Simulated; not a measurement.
# YMgAu: a trial structure relaxed

Aim: relax YMgAu from this start, LiBeP type (P4/nmm, No. 129), and see where it ends.

Method: DFT PBE, scalar-relativistic, plane waves, PAW.

## Step 1: The structure to begin with

It takes space group P4/nmm (No. 129, tetragonal). The conventional cell has a = 4.418 Å, b = 4.418 Å, c = 7.368 Å, α = 90.00°, β = 90.00°, γ = 90.00°. Around Y (site symmetry -4m2) lie 4 Au at 2.74 Å and 4 Y at 3.12 Å. Mg (site symmetry 4mm) has 5 Au at 3.24 to 3.25 Å and 4 Y at 3.35 Å in its first shell of neighbours. Around Au (site symmetry 4mm) lie 4 Y at 2.74 Å and 5 Mg at 3.24 to 3.25 Å.

Structure file:

```xyz
6
Lattice="4.4183 0.0000 0.0000 0.0000 4.4183 0.0000 0.0000 0.0000 7.3684" Properties=species:S:1:pos:R:3 pbc="T T T"
Y     0.0000    0.0000    0.0000
Y     2.2092    2.2092    0.0000
Mg    2.2092    0.0000    4.8558
Mg    0.0000    2.2092    2.5126
Au    2.2092    0.0000    1.6137
Au    0.0000    2.2092    5.7547
```

This is candidate A: LiBeP type (P4/nmm, No. 129).

## Step 2: Quick check of gap, pressure and forces (candidate A)

The input, input.yaml:

```yaml
crystal:
  lattice:
    - [4.4183358682, 0.0, 0.0]
    - [0.0, 4.4183358682, 0.0]
    - [0.0, 0.0, 7.3683721197]
  atoms:
    - { symbol: "Y", position: [0.0, 0.0, 0.0] }
    - { symbol: "Y", position: [0.5, 0.5, 0.0] }
    - { symbol: Mg, position: [0.5, 0.0, 0.659] }
    - { symbol: Mg, position: [0.0, 0.5, 0.341] }
    - { symbol: Au, position: [0.5, 0.0, 0.219] }
    - { symbol: Au, position: [0.0, 0.5, 0.781] }
basis:
  ecutwfc: 420
kpoints:
  mp_grid: { grid: [4, 4, 4] }
hamiltonian:
  xc: pbe
scf:
  occupations: { method: gaussian, width: 0.1 }
  lower_state_search: "off"
output:
  forces: true
  stress: true
  eigenvalues: true
```

Run with:

```
$ dft run input.yaml --threads 1 --pin off --max-ram 2560MiB --backend cpu --events-out ev --progress --plain --runs-dir out
```

Output, shortened:

```text
Warning: RAYON_NUM_THREADS=1 ignored (pool sized by the plan → 1); use --threads N
[...]
Pseudopotentials: kind: paw
Pseudopotential: Y, paw, valence charge 11, recommended cutoff 420 eV (normal), Y.paw
Pseudopotential: Mg, paw, valence charge 10, recommended cutoff 420 eV (normal), Mg.paw
Pseudopotential: Au, paw, valence charge 19, recommended cutoff 420 eV (normal), Au.paw
Functional definition: PBE
[...]
Crystal: 6 atoms, lattice volume = 143.843 Å³
Basis set: ecut = 420 eV, 2857 PW (Γ), exchange–correlation on 60×60×100 points (8 copies of the dense FFT grid, shifted against one another)
Bands: 48, of which v1, the nominal top of the filled ones, is band 40 counted from 1 (39 counted from 0)
[...]
SCF converged after 8 iterations
Free energy (F): -37844.425581 eV
[...]
E sigma→0 (E₀):  -37844.412082 eV
Entropy (-TS):   -0.026998 eV (-4.500 meV/atom)
Fermi energy:    10.979669 eV
[...]
--- Forces (eV/Å), atoms counted from 1 ---
  atom   1  Y      0.00000000     0.00000000    -0.00000000
  atom   2  Y      0.00000000     0.00000000     0.00000000
  atom   3  Mg     0.00000000     0.00000000    -0.91383282
  atom   4  Mg     0.00000000     0.00000000     0.91383282
  atom   5  Au     0.00000000     0.00000000     2.69245205
  atom   6  Au     0.00000000     0.00000000    -2.69245205
[...]
--- Stress (GPa, compression-positive) ---
       13.392863       0.000000       0.000000
        0.000000      13.392863       0.000000
        0.000000       0.000000       6.803619
  P = ⅓ Tr σ = 11.1964 GPa (111.964 kbar)
--- Band table (eV; the first three rows and the last of 18) ---
[...]
```

Run time: 8.2 s. Hardware: 1 thread of Arm Neoverse V1, shared host; peak memory 0.42 GiB.

Read-out: pressure 11.2 GPa, largest force 2.69 eV/Å, gap on this mesh none (metal). With stress or forces this large, a rough relaxation on a coarse mesh goes ahead of the careful one.

(Part 1 of 3 ends here.)
